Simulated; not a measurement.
**Th³⁺ in [Xe] 4f14 5d10 5f1 6s1 6p6 6d1: an all-electron calculation**

Aim: the levels, the sizes of the orbitals and the parts of the energy of the thorium ion Th3+.

Program: a radial shooting solver on a logarithmic mesh, Libxc functionals. Level of theory: Dirac Kohn-Sham, HCTH/407, spin-unpolarised, spherical densities, finite nucleus; open shells are shared between the two j in proportion to 2j + 1. These are calculated values, not measurements, unless marked.

### Step 1. The system

* element: thorium (Z = 90)
* charge: +3
* electrons: 87
* configuration: [Xe] 4f14 5d10 5f1 6s1 6p6 6d1
* nuclear rms radius: 5.7848 fm

The outer shells:

Th³⁺
```
[Xe] core
4f [↑↓][↑↓][↑↓][↑↓][↑↓][↑↓][↑↓]
5d [↑↓][↑↓][↑↓][↑↓][↑↓]
5f [↑ ][  ][  ][  ][  ][  ][  ]
6s [↑ ]
6p [↑↓][↑↓][↑↓]
6d [↑ ][  ][  ][  ][  ]
```

In the logs a row gives level, spin channel, occupation and eigenvalue; Etot, Ekin, Encl (electron-nucleus), Eh (Hartree) and Exc are energies, all in hartree; err is the last residual, it the number of iterations.

### Step 2. The calculation

The run's settings:

```text
Z 90
configuration [Xe] 4f14 5d10 5f1 6s1 6p6 6d1 7s0 7p0 6f0 7d0
relativity Dirac
functional hcth_407
spin unpolarised
j_filling average
nucleus finite rms 5.7848 fm
c 137.035999084
```

Output:

```text
1s1/2   1   2.0000       -4030.03255087
2s1/2   1   2.0000        -747.79644003
2p1/2   1   2.0000        -721.46482576
2p3/2   1   4.0000        -595.34357834
3s1/2   1   2.0000        -188.13564772
3p1/2   1   2.0000        -175.99389260
3p3/2   1   4.0000        -147.09203981
3d3/2   1   4.0000        -127.41947407
3d5/2   1   6.0000        -121.47613775
4s1/2   1   2.0000         -47.95850943
4p1/2   1   2.0000         -42.49105731
4p3/2   1   4.0000         -35.02852458
4d3/2   1   4.0000         -26.19195379
4d5/2   1   6.0000         -24.80821436
4f5/2   1   6.0000         -13.19517437
4f7/2   1   8.0000         -12.84149333
5s1/2   1   2.0000         -11.21870608
5p1/2   1   2.0000          -9.12750028
5p3/2   1   4.0000          -7.41189540
5d3/2   1   4.0000          -4.33382883
5d5/2   1   6.0000          -4.08041114
5f5/2   1   0.4286          -0.97851275
5f7/2   1   0.5714          -0.95226353
6s1/2   1   1.0000          -2.50989214
6p1/2   1   2.0000          -1.89884740
6p3/2   1   4.0000          -1.59761245
6d3/2   1   0.4000          -0.86673127
6d5/2   1   0.6000          -0.83714283
7s1/2   1   0.0000          -0.81216641
7p1/2   1   0.0000          -0.65357724
7p3/2   1   0.0000          -0.59375817
6f5/2   1   0.0000          -0.35206369
6f7/2   1   0.0000          -0.34933348
7d3/2   1   0.0000          -0.38087847
7d5/2   1   0.0000          -0.37169338
Etot -26533.05130937467
Ekin 32076.412116795258
Encl -68007.95811737106
Eh 9871.480696512695
Exc -472.98600531155773
err 1.1478223466914983e-08
it 16
```

### Step 3. Radial structure

Sizes of the orbitals, from the radial functions (bohr):

| level | occupation | energy (eV) | <r> | outermost maximum (interpolated) | 90 % within | nodes |
| --- | --- | --- | --- | --- | --- | --- |
| 1s1/2 | 2 | -109663 | 0.01411 | 0.00846 | 0.0261 | 0 |
| 2s1/2 | 2 | -20349 | 0.05848 | 0.0502 | 0.0924 | 1 |
| 2p1/2 | 2 | -19632.1 | 0.04746 | 0.0360 | 0.0801 | 0 |
| 2p3/2 | 4 | -16200.1 | 0.05740 | 0.0447 | 0.0933 | 0 |
| 3s1/2 | 2 | -5119.4 | 0.1521 | 0.142 | 0.225 | 2 |
| 3p1/2 | 2 | -4789.0 | 0.1430 | 0.131 | 0.216 | 1 |
| 3p3/2 | 4 | -4002.6 | 0.1609 | 0.148 | 0.241 | 1 |
| 3d3/2 | 4 | -3467.3 | 0.1389 | 0.114 | 0.216 | 0 |
| 3d5/2 | 6 | -3305.5 | 0.1442 | 0.119 | 0.223 | 0 |
| 4s1/2 | 2 | -1305.0 | 0.3315 | 0.315 | 0.475 | 3 |
| 4p1/2 | 2 | -1156.2 | 0.3300 | 0.311 | 0.479 | 2 |
| 4p3/2 | 4 | -953.17 | 0.3661 | 0.345 | 0.529 | 2 |
| 4d3/2 | 4 | -712.72 | 0.3638 | 0.333 | 0.540 | 1 |
| 4d5/2 | 6 | -675.07 | 0.3747 | 0.343 | 0.555 | 1 |
| 4f5/2 | 6 | -359.06 | 0.3667 | 0.294 | 0.571 | 0 |
| 4f7/2 | 8 | -349.43 | 0.3722 | 0.298 | 0.579 | 0 |
| 5s1/2 | 2 | -305.28 | 0.6975 | 0.661 | 0.985 | 4 |
| 5p1/2 | 2 | -248.37 | 0.7275 | 0.681 | 1.04 | 3 |
| 5p3/2 | 4 | -201.69 | 0.8064 | 0.753 | 1.15 | 3 |
| 5d3/2 | 4 | -117.93 | 0.9109 | 0.820 | 1.33 | 2 |
| 5d5/2 | 6 | -111.03 | 0.9392 | 0.844 | 1.37 | 2 |
| 6s1/2 | 1 | -68.298 | 1.527 | 1.41 | 2.16 | 5 |
| 6p1/2 | 2 | -51.670 | 1.692 | 1.54 | 2.41 | 4 |
| 6p3/2 | 4 | -43.473 | 1.890 | 1.72 | 2.69 | 4 |
| 5f5/2 | 0.428571 | -26.627 | 1.478 | 1.13 | 2.34 | 1 |
| 5f7/2 | 0.571429 | -25.912 | 1.509 | 1.15 | 2.40 | 1 |
| 6d3/2 | 0.4 | -23.585 | 2.535 | 2.20 | 3.72 | 3 |
| 6d5/2 | 0.6 | -22.780 | 2.616 | 2.26 | 3.84 | 3 |
| 7s1/2 | 0 | -22.100 | 3.374 | 3.18 | 4.71 | 6 |
| 7p1/2 | 0 | -17.785 | 3.816 | 3.65 | 5.30 | 5 |
| 7p3/2 | 0 | -16.157 | 4.117 | 3.96 | 5.70 | 5 |
| 6f5/2 | 0 | -9.580 | 4.769 | 4.35 | 6.87 | 2 |

The radial density on a logarithmic grid:

| r (bohr) | 4πr²ρ (e/bohr) |
| --- | --- |
| 0.000655 | 11.35 |
| 0.00105 | 21.72 |
| 0.00168 | 39.64 |
| 0.00270 | 67.40 |
| 0.00436 | 103.2 |
| 0.00699 | 132.4 |
| 0.0112 | 135.3 |
| 0.0180 | 121.4 |
| 0.0290 | 145.6 |
| 0.0466 | 172.3 |
| 0.0746 | 139.7 |
| 0.120 | 167.3 |
| 0.193 | 106.8 |
| 0.310 | 119.0 |
| 0.497 | 52.01 |
| 0.797 | 32.01 |
| 1.29 | 11.37 |
| 2.06 | 4.834 |
| 3.31 | 0.5752 |

Radial Coulomb (F) and exchange (G) integrals, eV:

| integral | shells | value |
| --- | --- | --- |
| F0 | 6d5/2, 6d5/2 | 9.368 |
| F2 | 6d5/2, 6d5/2 | 5.064 |
| F4 | 6d5/2, 6d5/2 | 3.422 |
| F0 | 6d5/2, 6d3/2 | 9.512 |
| F2 | 6d5/2, 6d3/2 | 5.136 |
| F4 | 6d5/2, 6d3/2 | 3.469 |
| G0 | 6d5/2, 6d3/2 | 9.478 |
| G2 | 6d5/2, 6d3/2 | 5.127 |
| G4 | 6d5/2, 6d3/2 | 3.465 |
| F0 | 6d5/2, 5f7/2 | 11.138 |

X-ray form factor f at sin θ/λ (1/Å): 0.05: 86.00, 0.15: 79.46, 0.25: 71.03, 0.4: 60.22, 0.6: 49.23, 1: 34.44, 1.5: 23.50.

### Step 4. Summary of results

```
                        quantity                   value
                    total energy     -26533.0513 hartree
exchange-correlation share of it                  1.78 %
                            −T/E                  1.2089
          highest occupied level       6d5/2, -22.780 eV
    most extended occupied level  6d5/2, <r> = 2.62 bohr
 radius at density 0.001 e/bohr³               3.93 bohr
    maxima of the radial density                       4
```

What this shows: The radial density shows 4 maxima for 6 occupied principal shells; where shells overlap, one shows as a shoulder or not at all. −T/E is 1.209: with relativity the kinetic term as defined here no longer equals −E. This is not the tabulated ground configuration, so its levels and sizes aren't those of the ground state, and no measured value stands beside it.

Run time: the run behind this needed 0.19 s (wall time) on one thread (processor not recorded).
